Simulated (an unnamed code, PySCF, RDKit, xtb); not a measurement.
**Which structure has the formula C2H5AlCl?**

Only the formula C2H5AlCl is given (odd number of electrons). Aim: find the structure of lowest free energy at 298.15 K, then its properties.

The funnel: GFN2-xTB relaxations, single points with a density functional, relaxations at PBE0-D3(BJ)/def2-SVP, harmonic vibrations, and a last energy at a higher level. All values are calculated.

5 further runs of the same task are left out: 1 that didn't finish, 4 set aside as unsound or not needed.

## 1. Possible bonding patterns

All bonding patterns within simple valence rules are listed by program: one Lewis structure each, at most two rings and one unusual centre or charged pair. O–O, O–halogen and N–halogen bonds and N–N–N chains are not drawn. That gives 13 candidates.

```
label                SMILES     spin
 c048     [CH2][AlH][CH2]Cl  doublet
 c145      [CH3][Al][CH2]Cl  doublet
 c160      [CH3][AlH][CH]Cl  doublet
 c263         [AlH][CH2]CCl  doublet
 c300        C[CH][AlH][Cl]  doublet
 c422       C[C@H]([AlH])Cl  doublet
 c466  [CH2][C@H]([AlH2])Cl  doublet
 c676        C[C]([AlH2])Cl  doublet
 c693        C[CH2][Al][Cl]  doublet
 c752         [AlH2][CH]CCl  doublet
 c824   [CH2][CH2][AlH][Cl]  doublet
 c850  [CH2][Al]([CH3])[Cl]  doublet
 c913     [AlH2][CH2][CH]Cl  doublet
```

Candidates are built by distance geometry, with a force field where one applies, in up to four conformers (letters a to d). 16 starts with atoms placed at random are added, to find patterns that the rules miss.

## 2. Cheap relaxation of all starts

All 57 starts are relaxed the same way. One of them, c623 (atoms placed at random), in full:

The input, start.xyz:

```xyz
9
c623
C     -1.404720     0.750030     1.719570
C     -2.076400    -0.305040     1.302550
Al    -0.046050     0.539590    -0.728090
Cl     0.264500    -1.045080     0.717730
H      0.933870    -0.088060     0.168210
H     -1.888410    -0.115580     0.041110
H     -1.094530    -0.286920    -2.256950
H      1.651230    -0.675700    -1.217790
H     -1.403750     0.157850    -0.862680
```

Started as:

```
xtb start.xyz --gfn 2 --opt --uhf 1
```

Output (excerpt; [...] marks lines left out):

```text
* xtb version 6.7.1
[...]
          :  # basis functions                  33          :
[...]
          :  # electrons                        23          :
[...]
          :  Hamiltonian                  GFN2-xTB          :
[...]
          :  net charge                          0          :
          :  unpaired electrons                  1          :
[...]
   *** convergence criteria satisfied after 27 iterations ***
[...]
   *** GEOMETRY OPTIMIZATION CONVERGED AFTER 62 ITERATIONS ***
[...]
   *** convergence criteria satisfied after 3 iterations ***
[...]
         ::                     SUMMARY                     ::
         :::::::::::::::::::::::::::::::::::::::::::::::::::::
         :: total energy             -12.268281794029 Eh    ::
         :: gradient norm              0.000436377999 Eh/a0 ::
         :: HOMO-LUMO gap              5.252713303427 eV    ::
         ::.................................................::
         :: SCC energy               -12.428614419843 Eh    ::
         :: -> isotropic ES            0.047623059642 Eh    ::
         :: -> anisotropic ES          0.000117039441 Eh    ::
         :: -> anisotropic XC         -0.010629270794 Eh    ::
         :: -> dispersion             -0.006252998897 Eh    ::
         :: repulsion energy           0.160332625814 Eh    ::
         :: add. restraining           0.000000000000 Eh    ::
         :: total charge               0.000000000000 e     ::
         :::::::::::::::::::::::::::::::::::::::::::::::::::::
[...]
        12        1.0001           -0.3840629             -10.4509 (HOMO)
        13                         -0.1910292              -5.1982 (LUMO)
[...]
          | TOTAL ENERGY              -12.268281794029 Eh   |
          | GRADIENT NORM               0.000436377999 Eh/α |
          | HOMO-LUMO GAP               5.252713303427 eV   |
           -------------------------------------------------
[...]
```

## 3. The minima found

57 of the 57 relaxations converged; 23 ended on a minimum already found. 34 distinct structures remain, the lowest 22 here:

```csv
label,start,SMILES after,spin,energy (kcal/mol),note
c824c,drawn,[Cl][AlH]1[CH2][CH2]1 ‡,doublet,0.0,bonds changed
c693b,drawn,C[CH2][Al][Cl],doublet,0.3,
c693c,drawn,C[CH2][Al][Cl],doublet,1.0,
c300b,drawn,C[CH][AlH][Cl],doublet,3.6,
c300a,drawn and random,C[CH][AlH][Cl],doublet,4.6,
c460,random,[CH2][CH2][AlH][Cl],doublet,8.2,
c824a,drawn,[CH2][CH2][AlH][Cl],doublet,9.1,
c466b,drawn and random,[CH2][CH][AlH2][Cl] ‡,doublet,15.2,bonds changed
c850b,drawn,[CH2][Al]([CH3])[Cl],doublet,20.2,
c850a,drawn,[CH2][Al]([CH3])[Cl],doublet,22.1,
c676a,drawn,[CH3][C]1[AlH2][Cl]1 ‡,doublet,33.8,bonds changed
c913c,drawn,[CH]1[CH2][AlH2][Cl]1 ‡,doublet,35.3,bonds changed
c752c,drawn,[CH]1[CH2][Cl][AlH2]1 ‡,doublet,38.9,bonds changed
c422b,drawn,C[C@@H]1[AlH]<-[Cl]1,doublet,43.7,bonds changed
c263c,drawn,[CH2]1C[Cl]->[AlH]1,doublet,44.8,bonds changed
c752d,drawn,[AlH2][CH]CCl,doublet,53.8,
c752b,drawn,[AlH2][CH]CCl,doublet,53.8,
c145b,drawn,[CH3][Al]1[CH2][Cl]->1,doublet,53.9,bonds changed
c263d,drawn,[AlH][CH2]CCl,doublet,53.9,
c718,random and drawn,[CH3][AlH]1[CH][Cl]1 ‡,doublet,54.7,
c160b,drawn,[CH3][AlH][CH]Cl,doublet,57.0,
c160c,drawn,[CH3][AlH][CH]Cl,doublet,57.6,
```

‡ marks the bonded skeleton alone, with all bonds drawn single: no Lewis structure was assigned that passes a check against the bond lengths.

GFN2-xTB has no spin polarisation, so it can't rank spin states and is rough for open shells.

## 4. Single points on the low minima

A choice of the minima (the low ones first, few conformers of a pattern, up to a cap) and the lowest that fell apart get a single point at r2SCAN-D4/def2-SVP on the tight-binding geometry, and one at HF/STO-3G for comparison. The first, c824c:

The input, input.yaml:

```yaml
basis:
  gaussian:
    orbitals: def2-SVP
crystal:
  periodic: [false, false, false]
  atoms:
    - symbol: C
      position_ang: [0.434677, 0.256082, 1.968752]
    - symbol: C
      position_ang: [1.181267, -0.901545, 1.423847]
    - symbol: Al
      position_ang: [-0.849923, -1.039311, 0.946700]
    - symbol: Cl
      position_ang: [-1.546933, -0.605943, -0.904999]
    - symbol: H
      position_ang: [0.631846, 1.220963, 1.510590]
    - symbol: H
      position_ang: [0.331961, 0.302042, 3.046472]
    - symbol: H
      position_ang: [1.566143, -1.612204, 2.145205]
    - symbol: H
      position_ang: [1.868487, -0.696171, 0.608935]
    - symbol: H
      position_ang: [-1.664562, -1.986976, 1.828657]
magnetization:
  spin_polarized: true
  initial_magnetization: 1
hamiltonian:
  xc: r2scan
  dispersion: d4
scf:
  lower_state_search: "off"
```

Started as:

```
dft run input.yaml --threads 2 --pin off --max-ram 4350MiB --events-out events.jsonl --progress --plain --runs-dir runs
```

Output (excerpt; [...] marks lines left out):

```text
Warning: RAYON_NUM_THREADS=2 ignored (pool sized by the plan → 2); use --threads N
Functional definition: r2SCAN
  name "r2SCAN"
[...]
994 factors; their error is unknown
[...]
mean field -21265.10500144 eV, -781.4781947970 hartree, gradient 3.5e-6 eV, S^2 0.753330; 0 other end points of the search recorded, 0 dependent functions left out
reference -21265.10501371 eV, -781.4781952480 hartree; 24, 23 occupied and 65, 66 virtual orbitals, 994 factors
Total energy: -21265.14726027 eV, -781.4797477804 hartree
Checks for a lower state left out: stability, starts, cluster_reference, orbital_swaps, neighbouring_geometries, increment
```

Wall time 3.3 s (2 threads of Arm Neoverse V1, shared host).

Relative energies in kcal/mol, each column from its lowest structure that stays in one piece:

```csv
label,SMILES,spin,GFN2-xTB,HF/STO-3G,r2SCAN-D4/def2-SVP
c693c,C[CH2][Al][Cl],doublet,1.0,15.3,0.0
c693b,C[CH2][Al][Cl],doublet,0.3,15.2,0.1
c850b,[CH2][Al]([CH3])[Cl],doublet,20.2,0.0,1.8
c850a,[CH2][Al]([CH3])[Cl],doublet,22.1,1.6,4.6
c824c,[Cl][AlH]1[CH2][CH2]1 ‡,doublet,0.0,32.9,9.6
c300a,C[CH][AlH][Cl],doublet,4.6,12.2,10.2
c300b,C[CH][AlH][Cl],doublet,3.6,12.7,10.5
c460,[CH2][CH2][AlH][Cl],doublet,8.2,30.4,18.6
c824a,[CH2][CH2][AlH][Cl],doublet,9.1,28.7,18.6
c466b,[CH2][CH][AlH2][Cl] ‡,doublet,15.2,88.2,50.3
c676a,[CH3][C]1[AlH2][Cl]1 ‡,doublet,33.8,81.0,65.7
c752c,[CH]1[CH2][Cl][AlH2]1 ‡,doublet,38.9,81.6,67.3
c913c,[CH]1[CH2][AlH2][Cl]1 ‡,doublet,35.3,92.8,68.4
c441,[CH][C][AlH2][Cl].[H][H] ‡,doublet,61.7,172.1,104.2
```

‡ marks the bonded skeleton alone, with all bonds drawn single: no Lewis structure was assigned that passes a check against the bond lengths.

## 5. A second chance for lost patterns

Some ordinary bonding patterns rearranged or fell apart under GFN2-xTB. Their starts are relaxed at r2SCAN-D4/def2-SVP instead (label ending in r). The first, c676ar:

The input, input.yaml:

```yaml
crystal:
  periodic: [false, false, false]
  atoms:
    - {symbol: C, position_ang: [1.361184, -0.057649, 1.655814]}
    - {symbol: C, position_ang: [0.580821, -1.135332, 0.925872]}
    - {symbol: Al, position_ang: [-1.256449, -1.227096, 1.577153]}
    - {symbol: Cl, position_ang: [0.542623, -0.757167, -0.843455]}
    - {symbol: H, position_ang: [1.427874, -0.317343, 2.705747]}
    - {symbol: H, position_ang: [2.402985, -0.006046, 1.226723]}
    - {symbol: H, position_ang: [0.907863, 0.977841, 1.492055]}
    - {symbol: H, position_ang: [-1.563147, -1.593904, 3.097593]}
    - {symbol: H, position_ang: [-2.528981, -1.029472, 0.615179]}
basis:
  gaussian:
    orbitals: def2-SVP
magnetization:
  spin_polarized: true
  initial_magnetization: 1
hamiltonian:
  xc: r2scan
  dispersion: d4
relax:
  f_tol: 0.01
```

Started as:

```
dft run input.yaml --threads 2 --pin off --max-ram 4350MiB --events-out events.jsonl --progress --plain --runs-dir runs
```

Output (excerpt; [...] marks lines left out):

```text
Warning: RAYON_NUM_THREADS=2 ignored (pool sized by the plan → 2); use --threads N
[...]
Functional definition: r2SCAN
  name "r2SCAN"
[...]
994 factors; their error is unknown
[...]
mean field -21262.42946790 eV, -781.3798707529 hartree, gradient 2.5e-5 eV, S^2 0.757284; 0 other end points of the search recorded, 0 dependent functions left out
[...]
reference -21262.42948078 eV, -781.3798712265 hartree; 24, 23 occupied and 65, 66 virtual orbitals, 994 factors
[...]
Atom 4 at     1.289126    -0.156454     2.731737 Å, force    -0.001030    -0.000049     0.000110 eV/Å
Atom 5 at     2.350404    -0.564475     1.349305 Å, force    -0.000447    -0.001257     0.000276 eV/Å
Atom 6 at     1.611331     1.042061     1.442288 Å, force    -0.000245     0.000375    -0.000445 eV/Å
Atom 7 at    -1.539149    -1.461196     3.135254 Å, force    -0.000936    -0.000581    -0.000191 eV/Å
Atom 8 at    -2.520925    -1.769445     0.534300 Å, force     0.001677     0.000538     0.001316 eV/Å
Dipole moment:     0.201024     0.081136     0.203955 e Å
```

Run time: 63 s. Hardware: 2 threads of Arm Neoverse V1, shared host.

Energies at r2SCAN-D4/def2-SVP after that relaxation, from the lowest structure of the screen (which was not relaxed at this level):

| label | SMILES | spin | energy (kcal/mol) |
| --- | --- | --- | --- |
| c676ar | C[C]([AlH2])Cl | doublet | 56.0 |

## 6. Refinement at PBE0-D3(BJ)/def2-SVP

6 candidates are relaxed at PBE0-D3(BJ)/def2-SVP (chosen among the lowest in one piece). The first, c693c:

The input, input.yaml:

```yaml
crystal:
  periodic: [false, false, false]
  atoms:
    - {symbol: C, position_ang: [2.178112, 0.026140, 0.427507]}
    - {symbol: C, position_ang: [0.688475, -0.314073, 0.552301]}
    - {symbol: Al, position_ang: [0.324659, -2.216448, 1.222209]}
    - {symbol: Cl, position_ang: [1.773264, -3.628383, 1.535973]}
    - {symbol: H, position_ang: [2.316104, 1.046086, 0.066312]}
    - {symbol: H, position_ang: [2.676610, -0.064791, 1.391601]}
    - {symbol: H, position_ang: [2.671676, -0.651813, -0.267712]}
    - {symbol: H, position_ang: [0.207928, 0.407935, 1.226988]}
    - {symbol: H, position_ang: [0.205260, -0.171203, -0.424502]}
basis:
  gaussian:
    orbitals: def2-SVP
magnetization:
  spin_polarized: true
  initial_magnetization: 1
hamiltonian:
  xc: {name: PBE0}
  dispersion: d3bj
relax:
  f_tol: 0.003
```

Started as:

```
dft run input.yaml --threads 2 --pin off --max-ram 4350MiB --events-out events.jsonl --progress --plain --runs-dir runs
```

Output (excerpt; [...] marks lines left out):

```text
Warning: RAYON_NUM_THREADS=2 ignored (pool sized by the plan → 2); use --threads N
[...]
Functional definition: PBE0
  name "PBE0"
[...]
944 factors; integrals over basis functions are off by at most 3.0e-4 eV
[...]
mean field -21258.52355666 eV, -781.2363311624 hartree, gradient 3.4e-5 eV, S^2 0.752879; 0 other end points of the search recorded, 0 dependent functions left out
[...]
Atom 4 at     2.348782     0.972351    -0.023739 Å, force    -0.000230    -0.000332     0.000298 eV/Å
Atom 5 at     2.668527     0.042975     1.451608 Å, force    -0.000270    -0.000093    -0.000369 eV/Å
Atom 6 at     2.710452    -0.765140    -0.119440 Å, force    -0.000489     0.000237     0.000187 eV/Å
Atom 7 at     0.156024     0.445008     1.187053 Å, force     0.000089     0.000051    -0.000424 eV/Å
Atom 8 at     0.195156    -0.299253    -0.403328 Å, force     0.000091    -0.000076     0.000088 eV/Å
Dipole moment:    -0.221195     0.348381    -0.033323 e Å
```

Run time: 74 s. Hardware: 2 threads of Arm Neoverse V1, shared host.

Energy change by step (eV): 0.0000, -0.1304, -0.1407, -0.1421, -0.1423, -0.1424, -0.1424, -0.1424, -0.1424, -0.1424, -0.1424, -0.1424, -0.1425, -0.1425, -0.1426, -0.1426, -0.1426, -0.1427, -0.1427, -0.1427, -0.1427, -0.1427.

After the run. Bond lengths: C1–C2 1.526 Å, C2–Al3 1.986 Å, Al3–Cl4 2.133 Å, C1–H5 1.103 Å, C1–H6 1.101 Å, C1–H7 1.101 Å, C2–H8 1.104 Å, C2–H9 1.107 Å. Some angles: C1–C2–Al3 115.0°, C2–Al3–Cl4 115.9°, C1–C2–H8 111.9°, C1–C2–H9 111.2°, Al3–C2–H8 108.1°, Al3–C2–H9 104.7°, C2–C1–H5 111.5°, C2–C1–H6 111.8°, C2–C1–H7 111.8°, H8–C2–H9 105.2°.

## 7. After refinement

```csv
label,spin,r2SCAN-D4/def2-SVP (kcal/mol),"PBE0-D3(BJ)/def2-SVP, relaxed (kcal/mol)",time,note
c693c,doublet,0.0,0.0,74 s,
c693b,doublet,0.1,0.2,26 s,
c850b,doublet,1.8,6.3,67 s,
c850a,doublet,4.6,6.3,55 s,same minimum as c850b
c824c,doublet,9.6,8.6,29 s,
c300a,doublet,10.2,12.8,29 s,
```

c693c: Bond lengths: C1–C2 1.526 Å, C2–Al3 1.986 Å, Al3–Cl4 2.133 Å, C1–H5 1.103 Å, C1–H6 1.101 Å, C1–H7 1.101 Å, C2–H8 1.104 Å, C2–H9 1.107 Å. Some angles: C1–C2–Al3 115.0°, C2–Al3–Cl4 115.9°, C1–C2–H8 111.9°, C1–C2–H9 111.2°, Al3–C2–H8 108.1°, Al3–C2–H9 104.7°, C2–C1–H5 111.5°, C2–C1–H6 111.8°, C2–C1–H7 111.8°, H8–C2–H9 105.2°.

c693b: Bond lengths: C1–C2 1.523 Å, C2–Al3 1.984 Å, Al3–Cl4 2.131 Å, C1–H5 1.102 Å, C1–H6 1.102 Å, C1–H7 1.102 Å, C2–H8 1.106 Å, C2–H9 1.107 Å. Some angles: C1–C2–Al3 117.8°, C2–Al3–Cl4 115.5°, C1–C2–H8 111.6°, C1–C2–H9 111.6°, Al3–C2–H8 104.8°, Al3–C2–H9 104.7°, C2–C1–H5 111.9°, C2–C1–H6 111.8°, C2–C1–H7 111.9°, H8–C2–H9 105.3°.

c850b: Bond lengths: C1–Al3 1.922 Å, C2–Al3 1.943 Å, Al3–Cl4 2.119 Å, C1–H5 1.099 Å, C1–H6 1.098 Å, C2–H7 1.103 Å, C2–H8 1.101 Å, C2–H9 1.103 Å. Some angles: C1–Al3–C2 125.5°, C1–Al3–Cl4 116.3°, C2–Al3–Cl4 118.2°, Al3–C1–H5 124.0°, Al3–C1–H6 123.8°, Al3–C2–H7 110.8°, Al3–C2–H8 112.6°, Al3–C2–H9 110.8°, H5–C1–H6 112.2°, H7–C2–H8 108.0°.

c850a: Bond lengths: C1–Al3 1.922 Å, C2–Al3 1.943 Å, Al3–Cl4 2.119 Å, C1–H5 1.099 Å, C1–H6 1.098 Å, C2–H7 1.103 Å, C2–H8 1.101 Å, C2–H9 1.102 Å. Some angles: C1–Al3–C2 125.5°, C1–Al3–Cl4 116.3°, C2–Al3–Cl4 118.3°, Al3–C1–H5 124.0°, Al3–C1–H6 123.8°, Al3–C2–H7 110.6°, Al3–C2–H8 112.5°, Al3–C2–H9 111.0°, H5–C1–H6 112.2°, H7–C2–H8 107.8°.

## 8. Are they minima? Harmonic frequencies

The lowest few in one piece go on as finalists (c824c, c300a drop out). Harmonic vibrations at PBE0-D3(BJ)/def2-SVP test each finalist and give the zero-point energy and the thermal terms. The first, c693c:

The input, input.yaml:

```yaml
crystal:
  periodic: [false, false, false]
  atoms:
    - {symbol: C, position_ang: [2.177813, -0.000779, 0.466636]}
    - {symbol: C, position_ang: [0.688992, -0.313538, 0.587520]}
    - {symbol: Al, position_ang: [0.264007, -2.102853, 1.336546]}
    - {symbol: Cl, position_ang: [1.832336, -3.545322, 1.247821]}
    - {symbol: H, position_ang: [2.348782, 0.972351, -0.023739]}
    - {symbol: H, position_ang: [2.668527, 0.042975, 1.451608]}
    - {symbol: H, position_ang: [2.710452, -0.765140, -0.119440]}
    - {symbol: H, position_ang: [0.156024, 0.445008, 1.187053]}
    - {symbol: H, position_ang: [0.195156, -0.299253, -0.403328]}
basis:
  gaussian:
    orbitals: def2-SVP
magnetization:
  spin_polarized: true
  initial_magnetization: 1
scf:
  lower_state_search: "off"
hamiltonian:
  xc: pbe0
  dispersion: d3bj
phonons: {}
```

Started as:

```
dft run input.yaml --threads 2 --pin off --max-ram 4350MiB --events-out events.jsonl --progress --plain --runs-dir runs
```

Output (excerpt; [...] marks lines left out):

```text
Warning: RAYON_NUM_THREADS=2 ignored (pool sized by the plan → 2); use --threads N
Functional definition: PBE0
  name "PBE0"
[...]
945 factors; integrals over basis functions are off by at most 2.8e-4 eV
[...]
mean field -21258.66239891 eV, -781.2414335210 hartree, gradient 3.9e-6 eV, S^2 0.752711; 0 other end points of the search recorded, 0 dependent functions left out
[...]
Atom 7 at     0.156024     0.445008     1.187053 Å, force     0.000080     0.000067    -0.000436 eV/Å
Atom 8 at     0.195156    -0.299253    -0.403328 Å, force     0.000072    -0.000096     0.000099 eV/Å
Dipole moment:    -0.221193     0.348380    -0.033322 e Å
Vibrations: 26.12 106.21 203.50 289.54 469.63 553.54 600.17 909.30 948.08 1044.59 1176.70 1231.19 1390.18 1419.44 1467.03 1474.16 3036.79 3046.32 3099.53 3129.89 3150.77 cm⁻¹, zero-point energy 1.783677 eV
Checks for a lower state left out: stability, starts, cluster_reference, orbital_swaps, neighbouring_geometries, increment
```

It took 1.8 min on 2 threads of Arm Neoverse V1, shared host.

## 9. Zero-point energy and free-energy terms

At 298.15 K and 1 atm, ideal gas, rigid rotor and harmonic oscillator:

```
label                SMILES     spin  point group  lowest mode (cm⁻¹)  zero-point (kcal/mol)  G − E (kcal/mol)
c693c        C[CH2][Al][Cl]  doublet           C1                  26                   41.1              20.6
c693b        C[CH2][Al][Cl]  doublet           Cs                  36                   41.0              21.1
c850b  [CH2][Al]([CH3])[Cl]  doublet           Cs                  35                   37.7              17.3
```

Chiral structures get −RT ln 2 for their mirror image.

## 10. Last filter: a higher level

Single points at CCSD(T)/def2-SVP + MP2/def2-TZVPP - MP2/def2-SVP on the refined geometries decide the order.

c693c, CCSD(T)/def2-SVP:

Changes to input.yaml since step 8:

```diff
@@ -13,12 +13,5 @@
 basis:
-  gaussian:
-    orbitals: def2-SVP
-magnetization:
-  spin_polarized: true
-  initial_magnetization: 1
-scf:
-  lower_state_search: "off"
-hamiltonian:
-  xc: pbe0
-  dispersion: d3bj
-phonons: {}
+  gaussian: {orbitals: def2-SVP}
+magnetization: {spin_polarized: true, initial_magnetization: 1}
+correlation: {method: ccsd_t, frozen_orbitals: {Al: 5, H: 0, C: 1, Cl: 5}}
+scf: {omitted_lower_state_checks: [cluster_reference]}
```

Started as:

```
dft run input.yaml --threads 2 --pin off --max-ram 4350MiB --events-out events.jsonl --progress --plain --runs-dir runs
```

Output (excerpt; [...] marks lines left out):

```text
Warning: RAYON_NUM_THREADS=2 ignored (pool sized by the plan → 2); use --threads N
Functional definition: HF
  name "HF"
[...]
872 factors; integrals over basis functions are off by at most 1.1e-3 eV
[...]
mean field -21220.30804613 eV, -779.8319370540 hartree, gradient 3.2e-6 eV, S^2 0.756336; 0 other end points of the search recorded, 0 dependent functions left out
12 core orbitals not correlated: weight in the atoms' cores, before any rotation towards them, 1.000 or more for the frozen orbitals, at most 0.000 for the correlated occupied ones
reference -21220.30804613 eV, -779.8319370540 hartree; 12, 11 occupied and 65, 66 virtual orbitals, 872 factors
second order -12.64588697 eV of doubles, -0.00000000 eV of singles
cycle   1  -13.54281026 eV  change   -9.0e-1 eV  update   7.5e-2
[...]
cycle  10  -13.93976756 eV  change    4.6e-7 eV  update   1.7e-5
perturbative correction -0.37860756 eV, -0.0139135710 hartree
Total energy: -21234.62642125 eV, -780.3581276341 hartree
Checks for a lower state left out: cluster_reference
```

Run time: 11 s. Hardware: 2 threads of Arm Neoverse V1, shared host.

## 11. c693c at MP2/def2-TZVPP

Changes to input.yaml since step 10:

```diff
@@ -13,5 +13,5 @@
 basis:
-  gaussian: {orbitals: def2-SVP}
+  gaussian: {orbitals: def2-TZVPP}
+total_charge: 0
 magnetization: {spin_polarized: true, initial_magnetization: 1}
-correlation: {method: ccsd_t, frozen_orbitals: {Al: 5, H: 0, C: 1, Cl: 5}}
-scf: {omitted_lower_state_checks: [cluster_reference]}
+correlation: {method: mp2, frozen_orbitals: {Al: 5, H: 0, C: 1, Cl: 5}}
```

Started as:

```
dft run input.yaml --threads 2 --pin off --max-ram 4350MiB --events-out events.jsonl --progress --plain --runs-dir runs
```

Output (excerpt; [...] marks lines left out):

```text
Warning: RAYON_NUM_THREADS=2 ignored (pool sized by the plan → 2); use --threads N
Functional definition: HF
  name "HF"
[...]
1256 factors; integrals over basis functions are off by at most 1.2e-3 eV
[...]
mean field -21229.24157100 eV, -780.1602380374 hartree, gradient 5.0e-6 eV, S^2 0.757386; 0 other end points of the search recorded, 0 dependent functions left out
12 core orbitals not correlated: weight in the atoms' cores, before any rotation towards them, 1.000 or more for the frozen orbitals, at most 0.000 for the correlated occupied ones
reference -21229.24157100 eV, -780.1602380374 hartree; 12, 11 occupied and 192, 193 virtual orbitals, 1256 factors
second order -16.23871086 eV of doubles, -0.00000000 eV of singles
Total energy: -21245.48028186 eV, -780.7569996547 hartree
```

Wall time 6 s (2 threads of Arm Neoverse V1, shared host).

[end of part 1 of 2]
